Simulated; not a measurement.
# Hf2N: a trial structure relaxed, part 3 of 3

Where does Hf2N go from the start given, MgGa2 type (P6_3/mmc, No. 194)?

DFT PBE, scalar-relativistic, plane waves, PAW.

**4. The relaxation**

Contents of input.yaml:

```yaml
crystal:
  lattice:
    - [4.6992094909, 0.0, 0.0]
    - [-2.3496047455, 4.0696347968, 0.0]
    - [0.0, 0.0, 2.7913792029]
  atoms:
    - { symbol: Hf, position: [0.3333333333, 0.6666666667, 0.0] }
    - { symbol: Hf, position: [0.6666666667, 0.3333333333, 0.0] }
    - { symbol: "N", position: [0.0, 0.0, 0.5] }
basis:
  ecutwfc: 420
kpoints:
  mp_grid: { grid: [12, 12, 16] }
hamiltonian:
  xc: pbe
scf:
  occupations: { method: gaussian, width: 0.1 }
output:
  forces: true
  stress: true
  eigenvalues: true
relax:
  adjacent_minimum: "off"
  f_tol: 0.01
  max_steps: 80
  cell: { stress_tol: 0.05 }
```

Run with:

```bash
dft run input.yaml --threads 1 --pin off --max-ram 2560MiB --backend cpu --events-out ev --progress --plain --runs-dir out
```

Log:

```text
Warning: RAYON_NUM_THREADS=1 ignored (pool sized by the plan → 1); use --threads N
Engine: dft, x86_64-unknown-linux-gnu
Pseudopotentials: kind: paw
Pseudopotential: Hf, paw, valence charge 26, recommended cutoff 420 eV (normal), Hf.paw
Pseudopotential: N, paw, valence charge 5, recommended cutoff 420 eV (normal), N.paw
Functional definition: PBE
  parameter kappa = 0.804
  parameter beta = 0.06672455060314922
  exchange = pbe_x(kappa = kappa, mu = beta*pi^2/3)
  correlation = pbe_c(beta = beta)
Crystal: 3 atoms, lattice volume = 53.383 Å³
Basis set: ecut = 420 eV, 1047 PW (Γ), exchange–correlation on 64×64×40 points (8 copies of the dense FFT grid, shifted against one another)
Bands: 35, of which v1, the nominal top of the filled ones, is band 29 counted from 1 (28 counted from 0)
Symmetry: 24 space group operations
Space group: P6/mmm (ITA 191), of the structure as read, at distance tolerance 3.8e-5 Å
k-points: 171 of 2304
Non-local potential: Hf, projectors of the file, l = 0: 3, l = 1: 2, l = 2: 2, l = 3: 3
Non-local potential: N, projectors of the file, l = 0: 2, l = 1: 2, l = 2: 1
PAW form: soft (Blöchl's): semilocal exchange-correlation on the pseudo side does not see the compensation charge
PAW one-centre angular grid: Hf, 590 points (default); XC on 64 Gauss nodes
PAW one-centre angular grid: N, 110 points (default); XC on 64 Gauss nodes
Initial density: superposition of atomic densities (neutral atoms: chi_scale 0, normalization atom), corrected by the library's trained network
Initial wavefunctions: pseudopotential atomic-orbital guess
Functional: x = pbe(κ = 0.804, μ = 0.2195149727645171), c = pbe(β = 0.06672455060314922)
SCF iter   1: F=—  HF=-31821.015962 eV  |F-HF|=—  |Δ(HF+E_count)|=         —  Δρ=1.95e-2  dr2=1.49e-1  ethr=1.77e-3  ⟨swp⟩=4.6  Hψ=18812  notcnv=0
preconditioner: auto → Kerker (q_TF=auto, 2.758 Å⁻¹)  [metal: Δε(μ)=0.009 eV  Ē_g=16.386 eV  σ=0.100 eV  W_gap=0.05  n_scr=26 (ndim 8)  ℏωp=37.0 eV  f_vac=0.000  D(μ)=4.36/eV (n_scr^D=56)]
SCF iter   2: F=—  HF=-31821.000258 eV  |F-HF|=—  |Δ(HF+E_count)|=   1.57e-2  Δρ=9.44e-3  dr2=3.86e-2  ethr=2.61e-4  ⟨swp⟩=1.1  Hψ=7372  notcnv=0
SCF iter   3: F=—  HF=-31820.994131 eV  |F-HF|=—  |Δ(HF+E_count)|=   6.13e-3  Δρ=1.90e-3  dr2=1.68e-3  ethr=6.77e-5  ⟨swp⟩=2.0  Hψ=8843  notcnv=0
SCF iter   4: F=—  HF=-31820.994261 eV  |F-HF|=—  |Δ(HF+E_count)|=   1.30e-4  Δρ=8.40e-4  dr2=3.34e-4  ethr=2.94e-6  ⟨swp⟩=2.0  Hψ=10668  notcnv=0
SCF iter   5: F=—  HF=-31820.993908 eV  |F-HF|=—  |Δ(HF+E_count)|=   3.52e-4  Δρ=3.75e-4  dr2=5.92e-5  ethr=5.85e-7  ⟨swp⟩=2.5  Hψ=10966  notcnv=0
SCF iter   6: F=—  HF=-31820.993957 eV  |F-HF|=—  |Δ(HF+E_count)|=   4.87e-5  Δρ=1.76e-4  dr2=1.13e-5  ethr=1.04e-7  ⟨swp⟩=2.0  Hψ=8999  notcnv=0
SCF iter   7: F=—  HF=-31820.993957 eV  |F-HF|=—  |Δ(HF+E_count)|=   2.49e-7  Δρ=4.42e-5  dr2=8.21e-7  ethr=1.98e-8  ⟨swp⟩=1.8  Hψ=6044  notcnv=0
SCF iter   8: F=-31820.993957 eV  HF=-31820.993957 eV  |F-HF|=2.88e-9  |Δ(HF+E_count)|=   4.53e-8  Δρ=8.12e-6  dr2=2.70e-8  ethr=1.75e-10  ⟨swp⟩=7.1  Hψ=31171  notcnv=0
SCF 1 converged in 8 iterations: F = -31820.993957 eV  dr2 = 2.70e-8
relax step   1: F+E_penalty+E_count = -31820.99395715 eV  Δ(F+E_penalty+E_count) = +0.000e0 eV  max|allowed force component| = 2.577e-17 eV/Å  Δτ_max = 0.0000 Å  P = +0.092 GPa  Ω = 53.383 Å³  (8 SCF iters, dr2 threshold 1.00e-7 eV, accepted)
Crystal: 3 atoms, lattice volume = 53.477 Å³
Initial density: handed on by an earlier stage of this run
Initial wavefunctions: those handed on with the density
iter 1 solved again at ethr=2.65e-6 eV; its pass at ethr=3.10e-3 eV (dr2=1.51e-3 eV) is discarded
SCF iter   1: F=—  HF=-31820.994554 eV  |F-HF|=—  |Δ(HF+E_count)|=         —  Δρ=1.63e-3  dr2=1.70e-3  ethr=2.65e-6  ⟨swp⟩=2.1  Hψ=26708  notcnv=0
preconditioner: auto → Kerker (q_TF=auto, 2.757 Å⁻¹)  [metal: Δε(μ)=0.001 eV  Ē_g=16.422 eV  σ=0.100 eV  W_gap=0.01  n_scr=26 (ndim 8)  ℏωp=37.0 eV  f_vac=0.000  D(μ)=4.56/eV (n_scr^D=56)]
SCF iter   2: F=—  HF=-31820.994318 eV  |F-HF|=—  |Δ(HF+E_count)|=   2.36e-4  Δρ=8.32e-4  dr2=5.24e-4  ethr=2.65e-6  ⟨swp⟩=1.0  Hψ=5985  notcnv=0
SCF iter   3: F=—  HF=-31820.994200 eV  |F-HF|=—  |Δ(HF+E_count)|=   1.18e-4  Δρ=1.46e-4  dr2=1.13e-5  ethr=9.19e-7  ⟨swp⟩=1.4  Hψ=6070  notcnv=0
SCF iter   4: F=—  HF=-31820.994244 eV  |F-HF|=—  |Δ(HF+E_count)|=   4.39e-5  Δρ=7.37e-5  dr2=2.54e-6  ethr=1.99e-8  ⟨swp⟩=2.0  Hψ=10872  notcnv=0
SCF iter   5: F=—  HF=-31820.994240 eV  |F-HF|=—  |Δ(HF+E_count)|=   4.40e-6  Δρ=2.50e-5  dr2=4.14e-7  ethr=4.45e-9  ⟨swp⟩=2.3  Hψ=10976  notcnv=0
SCF iter   6: F=-31820.994240 eV  HF=-31820.994240 eV  |F-HF|=4.17e-9  |Δ(HF+E_count)|=   7.97e-9  Δρ=7.47e-6  dr2=2.14e-8  ethr=5.26e-10  ⟨swp⟩=4.8  Hψ=22660  notcnv=0
SCF 2 converged in 6 iterations: F = -31820.994240 eV  dr2 = 2.14e-8
relax step   2: F+E_penalty+E_count = -31820.99423979 eV  Δ(F+E_penalty+E_count) = -2.826e-4 eV  max|allowed force component| = 5.397e-17 eV/Å  Δτ_max = 0.0000 Å  P = +0.092 GPa  Ω = 53.477 Å³  energy of the carried Pulay correction = -1.194e-4 eV  (6 SCF iters, dr2 threshold 3.00e-7 eV, accepted)
Crystal: 3 atoms, lattice volume = 53.531 Å³
iter 1 solved again at ethr=1.46e-6 eV; its pass at ethr=3.10e-3 eV (dr2=8.34e-4 eV) is discarded
SCF iter   1: F=—  HF=-31820.994337 eV  |F-HF|=—  |Δ(HF+E_count)|=         —  Δρ=9.35e-4  dr2=8.51e-4  ethr=1.46e-6  ⟨swp⟩=2.1  Hψ=25160  notcnv=0
preconditioner: auto → Kerker (q_TF=auto, 2.757 Å⁻¹)  [metal: Δε(μ)=0.008 eV  Ē_g=16.418 eV  σ=0.100 eV  W_gap=0.05  n_scr=26 (ndim 8)  ℏωp=36.9 eV  f_vac=0.000  D(μ)=4.65/eV (n_scr^D=56)]
SCF iter   2: F=—  HF=-31820.994272 eV  |F-HF|=—  |Δ(HF+E_count)|=   6.52e-5  Δρ=4.58e-4  dr2=2.52e-4  ethr=1.46e-6  ⟨swp⟩=1.0  Hψ=5985  notcnv=0
SCF iter   3: F=—  HF=-31820.994282 eV  |F-HF|=—  |Δ(HF+E_count)|=   1.00e-5  Δρ=8.69e-5  dr2=4.25e-6  ethr=4.42e-7  ⟨swp⟩=1.2  Hψ=6036  notcnv=0
iter 4 did not close the SCF: its close was put off for the readings that it lacked (scf_convergence_deferred on its scf_iter line)
SCF iter   4: F=-31820.994281 eV  HF=-31820.994281 eV  |F-HF|=3.30e-8  |Δ(HF+E_count)|=   6.78e-7  Δρ=1.90e-5  dr2=2.10e-7  ethr=7.45e-9  ⟨swp⟩=2.0  Hψ=9515  notcnv=0
iter 5 did not close the SCF: its close was put off for the readings that it lacked (scf_convergence_deferred on its scf_iter line)
SCF iter   5: F=-31820.994281 eV  HF=-31820.994281 eV  |F-HF|=6.02e-9  |Δ(HF+E_count)|=   1.50e-9  Δρ=4.74e-6  dr2=1.15e-8  ethr=3.69e-10  ⟨swp⟩=2.0  Hψ=9427  notcnv=0
SCF iter   6: F=-31820.994281 eV  HF=-31820.994281 eV  |F-HF|=2.35e-8  |Δ(HF+E_count)|=   7.25e-9  Δρ=2.98e-6  dr2=4.65e-9  ethr=2.02e-11  ⟨swp⟩=2.8  Hψ=22907  notcnv=0
SCF 3 converged in 6 iterations: F = -31820.994281 eV  dr2 = 4.65e-9
relax step   3: F+E_penalty+E_count = -31820.99428107 eV  Δ(F+E_penalty+E_count) = -4.128e-5 eV  max|allowed force component| = 4.934e-17 eV/Å  Δτ_max = 0.0000 Å  P = -0.045 GPa  Ω = 53.531 Å³  energy of the carried Pulay correction = -1.936e-4 eV  (6 SCF iters, dr2 threshold 3.00e-7 eV, accepted)
Crystal: 3 atoms, lattice volume = 53.499 Å³
iter 1 solved again at ethr=9.24e-8 eV; its pass at ethr=3.10e-3 eV (dr2=5.26e-5 eV) is discarded
SCF iter   1: F=—  HF=-31820.994290 eV  |F-HF|=—  |Δ(HF+E_count)|=         —  Δρ=2.15e-4  dr2=5.30e-5  ethr=9.24e-8  ⟨swp⟩=2.2  Hψ=23625  notcnv=0
preconditioner: auto → Kerker (q_TF=auto, 2.757 Å⁻¹)  [metal: Δε(μ)=0.006 eV  Ē_g=16.420 eV  σ=0.100 eV  W_gap=0.03  n_scr=26 (ndim 8)  ℏωp=37.0 eV  f_vac=0.000  D(μ)=4.61/eV (n_scr^D=56)]
SCF iter   2: F=—  HF=-31820.994332 eV  |F-HF|=—  |Δ(HF+E_count)|=   4.20e-5  Δρ=1.08e-4  dr2=1.53e-5  ethr=9.24e-8  ⟨swp⟩=1.0  Hψ=5985  notcnv=0
SCF iter   3: F=—  HF=-31820.994328 eV  |F-HF|=—  |Δ(HF+E_count)|=   4.57e-6  Δρ=2.38e-5  dr2=4.20e-7  ethr=2.69e-8  ⟨swp⟩=1.2  Hψ=6049  notcnv=0
SCF iter   4: F=—  HF=-31820.994327 eV  |F-HF|=—  |Δ(HF+E_count)|=   1.21e-7  Δρ=1.51e-5  dr2=9.57e-8  ethr=7.37e-10  ⟨swp⟩=2.0  Hψ=10791  notcnv=0
SCF iter   5: F=—  HF=-31820.994327 eV  |F-HF|=—  |Δ(HF+E_count)|=   3.70e-8  Δρ=4.71e-6  dr2=1.32e-8  ethr=1.68e-10  ⟨swp⟩=2.0  Hψ=9282  notcnv=0
SCF iter   6: F=-31820.994327 eV  HF=-31820.994327 eV  |F-HF|=1.42e-9  |Δ(HF+E_count)|=   6.32e-9  Δρ=1.22e-6  dr2=8.00e-10  ethr=1.73e-11  ⟨swp⟩=5.0  Hψ=23453  notcnv=0
SCF 4 converged in 6 iterations: F = -31820.994327 eV  dr2 = 8.00e-10
relax step   4: F+E_penalty+E_count = -31820.99432743 eV  Δ(F+E_penalty+E_count) = -4.636e-5 eV  max|allowed force component| = 1.388e-17 eV/Å  Δτ_max = 0.0000 Å  P = +0.007 GPa  Ω = 53.499 Å³  energy of the carried Pulay correction = -1.512e-4 eV  (6 SCF iters, dr2 threshold 9.85e-9 eV, accepted)
Initial wavefunctions: pseudopotential atomic-orbital guess (no wavefunctions were taken with the density)
iter 1 solved again at ethr=1.40e-8 eV; its pass at ethr=3.10e-3 eV (dr2=7.99e-6 eV) is discarded
SCF iter   1: F=—  HF=-31820.994454 eV  |F-HF|=—  |Δ(HF+E_count)|=         —  Δρ=1.41e-5  dr2=1.55e-8  ethr=1.40e-8  ⟨swp⟩=3.9  Hψ=38742  notcnv=0
preconditioner: auto → Kerker (q_TF=auto, 2.757 Å⁻¹)  [metal: Δε(μ)=0.007 eV  Ē_g=16.420 eV  σ=0.100 eV  W_gap=0.04  n_scr=26 (ndim 8)  ℏωp=37.0 eV  f_vac=0.000  D(μ)=4.62/eV (n_scr^D=56)]
SCF iter   2: F=—  HF=-31820.994497 eV  |F-HF|=—  |Δ(HF+E_count)|=   4.26e-5  Δρ=7.59e-6  dr2=4.22e-9  ethr=2.71e-11  ⟨swp⟩=2.6  Hψ=11741  notcnv=0
SCF iter   3: F=—  HF=-31820.994497 eV  |F-HF|=—  |Δ(HF+E_count)|=   2.29e-8  Δρ=1.34e-6  dr2=4.05e-10  ethr=7.40e-12  ⟨swp⟩=2.0  Hψ=9537  notcnv=0
SCF iter   4: F=—  HF=-31820.994497 eV  |F-HF|=—  |Δ(HF+E_count)|=  5.24e-10  Δρ=4.74e-7  dr2=1.93e-10  ethr=1.00e-12  ⟨swp⟩=2.6  Hψ=12129  notcnv=0
iter 5 did not close the SCF: its close was put off for the readings that it lacked (scf_convergence_deferred on its scf_iter line)
SCF iter   5: F=-31820.994497 eV  HF=-31820.994497 eV  |F-HF|=7.28e-12  |Δ(HF+E_count)|=  7.28e-12  Δρ=2.08e-7  dr2=2.88e-11  ethr=1.00e-12  ⟨swp⟩=1.0  Hψ=5985  notcnv=0
SCF iter   6: F=-31820.994497 eV  HF=-31820.994497 eV  |F-HF|=1.09e-11  |Δ(HF+E_count)|=  7.28e-12  Δρ=5.98e-8  dr2=3.39e-12  ethr=1.00e-12  ⟨swp⟩=5.3  Hψ=29497  notcnv=0
SCF 5 converged in 6 iterations: F = -31820.994497 eV  dr2 = 3.39e-12
relax step   5: F+E_penalty+E_count = -31820.99449692 eV  Δ(F+E_penalty+E_count) = -1.695e-4 eV  max|allowed force component| = 6.168e-18 eV/Å  Δτ_max = 0.0000 Å  P = +0.010 GPa  Ω = 53.499 Å³  stress off target by 1.51e-2 GPa  SCF on the basis re-selected at this cell (its energy is not comparable with the rows above)  (6 SCF iters)
basis re-selected at this cell: Δ(F+E_penalty+E_count) = -1.695e-4 eV, ΔP = +0.003 GPa vs the last step (what re-selecting the basis moved, of the pressure what is left beyond the Pulay correction that the steps carried, after the strain that the cell walked since its last selection, with what the two solves' SCF thresholds leave and, on support functions, any second-order correction that the steps lacked; it is no measure of the basis error at this ecutwfc). This SCF's stress stands 1.51e-2 GPa from its target on what of the cell is left free (relax.cell.stress_tol is 5.00e-2 GPa) and its largest allowed force component is 6.17e-18 eV/Å (relax.f_tol is 1.00e-2 eV/Å): within both
SCF converged after 6 iterations
Free energy (F): -31820.994497 eV
Harris-Foulkes:  -31820.994497 eV  (|F-HF|=1.09e-11)
Internal energy: -31820.971416 eV  (E = F + TS)
E sigma→0 (E₀):  -31820.982956 eV
Entropy (-TS):   -0.023081 eV (-7.694 meV/atom)
Fermi energy:    17.331525 eV
--- Per-component energies (eV) ---
  E_band       = -4.863393
  E_kinetic    = 976.084582
  E_local      = -11408.222867  (includes V_loc(G=0)·N_el)
  E_nonlocal   = -2441.262141
  E_hartree    = 5326.365407
  E_xc         = -659.209143
  E_vxc        = -607.290612  (∫ρ·V_xc dr)
  E_paw        = -13982.508734  (= ΣΔE_a)
  E_vpaw       = 2823.096851  (= ΣTr[D̂ρ^β])
  E_aug_tail   = 0.000072  (compensation charges beyond the density's cutoff)
  E_ewald      = -9632.218592
  E_smearing   = -0.023081  (= −TS)
  E_closure    = -0.000000  (closes the sum)
  Σ components = -31820.994497   (vs F -31820.994497, Δ=0.00e0)
--- Forces (eV/Å), atoms counted from 1 ---
  atom   1  Hf    -0.00000000    -0.00000000    -0.00000000
  atom   2  Hf    -0.00000000     0.00000000     0.00000000
  atom   3  N     -0.00000000     0.00000000     0.00000000
  max |Σ_I F_I| component: 1.39e-17 eV/Å
--- Stress (GPa, compression-positive) ---
        0.015126       0.000000      -0.000000
        0.000000       0.015126      -0.000000
       -0.000000      -0.000000      -0.000340
  P = ⅓ Tr σ = 0.0100 GPa (0.100 kbar)
--- Band table (eV; the first three rows and the last of 171) ---
  k-point 0: bands = ["-44.5986", "-44.3977", "-13.8420", "-13.8420", "-12.7663", "-12.7663", "-12.6086", "-12.3724", "3.6797", "5.4796", "5.4918", "5.5015", "5.5015", "5.5581", "5.5581", "5.5698", "5.5698", "5.5950", "5.5950", "5.6072", "5.6371", "5.6398", "5.6659", "13.0005", "13.8586", "13.8586", "16.0156", "16.3746", "17.7425", "18.0121", "18.0121", "20.9736", "20.9736", "21.2776", "21.2776"]
  k-point 1: bands = ["-44.5947", "-44.3940", "-13.8354", "-13.8354", "-12.7612", "-12.7612", "-12.6653", "-12.4236", "3.7198", "5.4799", "5.4920", "5.5044", "5.5044", "5.5608", "5.5608", "5.5687", "5.5687", "5.5939", "5.5939", "5.6011", "5.6371", "5.6399", "5.6597", "13.1464", "13.8965", "13.8965", "15.9919", "16.6113", "17.7236", "17.9623", "17.9623", "20.8801", "20.8801", "20.9334", "20.9334"]
  k-point 2: bands = ["-44.5837", "-44.3835", "-13.8165", "-13.8165", "-12.8241", "-12.7467", "-12.7467", "-12.5675", "3.8359", "5.4805", "5.4926", "5.5129", "5.5129", "5.5657", "5.5657", "5.5683", "5.5683", "5.5849", "5.5910", "5.5910", "5.6372", "5.6401", "5.6430", "13.5219", "14.0073", "14.0073", "15.9209", "17.3073", "17.7392", "17.7692", "17.7692", "20.2004", "20.2004", "20.8066", "20.8066"]
  k-point 170: bands = ["-44.3990", "-44.3990", "-13.7932", "-13.7932", "-13.7922", "-13.1580", "-13.1580", "-12.4854", "4.8256", "5.4994", "5.4994", "5.5391", "5.5490", "5.5490", "5.5621", "5.5621", "5.5688", "5.5688", "5.5864", "5.5977", "5.6309", "5.6309", "5.6440", "13.5160", "14.1985", "14.1985", "15.1320", "17.5546", "17.5546", "17.9154", "18.9108", "18.9108", "20.7736", "21.5414", "21.5414"]
--- Relaxed structure (4 steps of the walk, 4 accepted, 1 SCFs on fresh bases) ---
  F+E_penalty+E_count = -31820.99449692 eV   max|allowed force component| = 6.168e-18 eV/Å   (the final SCF, on the basis selected at the relaxed cell)
  cell:  # Å, volume = 53.4993 Å³
    - [4.710622317800354, 2.8937625646116348e-11, 0.0]
    - [-2.3553111589252373, 4.079518594834571, 0.0]
    - [0.0, 0.0, 2.7839473658110876]
  atoms:
    - { symbol: Hf, position: [0.3333333333333333, 0.6666666666666667, 0.0] }
    - { symbol: Hf, position: [0.6666666666666666, 0.33333333333333337, 0.0] }
    - { symbol: N, position: [-1.63578364530139e-35, 4.206612666315909e-35, 0.5000000000000001] }
```

Run time: 40 s. Hardware: 1 thread of Intel Xeon 6975P-C (Granite Rapids), shared host; peak memory 0.57 GiB.

Relaxation path:

```
step  energy from step 1 (eV/cell)  largest force component (eV/Å)  pressure (GPa)  volume (Å³)
   1                        0.0000                          0.0000            0.09        53.38
   2                       -0.0003                          0.0000            0.09        53.48
   3                       -0.0003                          0.0000           -0.05        53.53
   4                       -0.0004                          0.0000            0.01        53.50
   5                       -0.0005                          0.0000            0.01        53.50
```

Step 1 is the start. Step 5 repeats the geometry before it on a plane-wave basis chosen anew for that cell, so its energy need not be comparable with the rows above.

|  | before | after | change |
| --- | --- | --- | --- |
| a (Å) | 4.699 | 4.711 | +0.2 % |
| b (Å) | 4.699 | 4.711 | +0.2 % |
| c (Å) | 2.791 | 2.784 | -0.3 % |
| volume (Å³/atom) | 17.79 | 17.83 | +0.2 % |
| shortest distance (Å) | 2.713 | 2.720 | +0.2 % |
| space group (0.01 Å) | P6/mmm | P6/mmm | same |

Forces and stress were held to the start's 24 operations: a distortion of lower symmetry was not tested.

**5. Changed: preconditioner kerker**

Contents of input.yaml:

```yaml
crystal:
  lattice:
    - [4.7106223178, 0.0, 0.0]
    - [-2.3553111589, 4.0795185948, 0.0]
    - [0.0, 0.0, 2.7839473658]
  atoms:
    - { symbol: Hf, position: [0.3333333333, 0.6666666667, 0.0] }
    - { symbol: Hf, position: [0.6666666667, 0.3333333333, 0.0] }
    - { symbol: "N", position: [0.0, 0.0, 0.5] }
basis:
  ecutwfc: 420
kpoints:
  mp_grid: { grid: [12, 12, 16] }
hamiltonian:
  xc: pbe
scf:
  occupations: { method: gaussian, width: 0.1 }
  mixing: { preconditioner: kerker }
output:
  forces: true
  eigenvalues: true
  stress: true
```

Run with:

```bash
dft run input.yaml --threads 1 --pin off --max-ram 2560MiB --backend cpu --events-out ev --progress --plain --runs-dir out
```

Log, cut to the lines that bear on the results:

```text
Warning: RAYON_NUM_THREADS=1 ignored (pool sized by the plan → 1); use --threads N
[...]
Pseudopotentials: kind: paw
Pseudopotential: Hf, paw, valence charge 26, recommended cutoff 420 eV (normal), Hf.paw
Pseudopotential: N, paw, valence charge 5, recommended cutoff 420 eV (normal), N.paw
Functional definition: PBE
[...]
Crystal: 3 atoms, lattice volume = 53.499 Å³
[...]
Fermi energy:    17.331522 eV
[...]
--- Forces (eV/Å), atoms counted from 1 ---
  atom   1  Hf     0.00000000     0.00000000     0.00000000
  atom   2  Hf    -0.00000000    -0.00000000     0.00000000
  atom   3  N     -0.00000000     0.00000000     0.00000000
[...]
--- Stress (GPa, compression-positive) ---
        0.015275      -0.000000       0.000000
       -0.000000       0.015275       0.000000
        0.000000       0.000000      -0.000834
  P = ⅓ Tr σ = 0.0099 GPa (0.099 kbar)
--- Band table (eV; the first three rows and the last of 171) ---
[...]
```

Wall time 8.4 s (1 thread of Intel Xeon 6975P-C (Granite Rapids), shared host); peak memory 0.53 GiB.

```tsv
run	ending	energy change	pressure (GPa)	gap (eV)	force (eV/Å)	cycles	time
step 4	converged	0	0.0	0.00	0.00	-	40 s
variant	converged	0.0 meV/atom	0.0	0.00	0.00	9	8.4 s
```

The changed mixing doesn't alter the result here (within 0.5 meV/atom).

**6. Results**

What follows sums up all 3 parts. Changes of volume or cell count from the first structure of part 1.

Formation energies count from the elements, computed with the same settings in runs not shown here.

| quantity | value |
| --- | --- |
| cell | a = 4.711 Å, b = 4.711 Å, c = 2.784 Å, α = 90.00°, β = 90.00°, γ = 120.00° |
| space group | P6/mmm (No. 191) |
| volume | 17.83 Å³/atom |
| gap on the mesh | none (metal) |
| formation energy from the elements | +1.918 eV/atom |

What this shows: The structure ended in another space group than at the start: P6_3/mmc to P6/mmm. The formation energy of +1.92 eV/atom is positive, so the elements lie lower than this structure; another structure of the compound can lie lower. The runs treat Hf without spin-orbit coupling. Spin polarisation is off in the runs that give these values; a magnetic solution could lie lower.
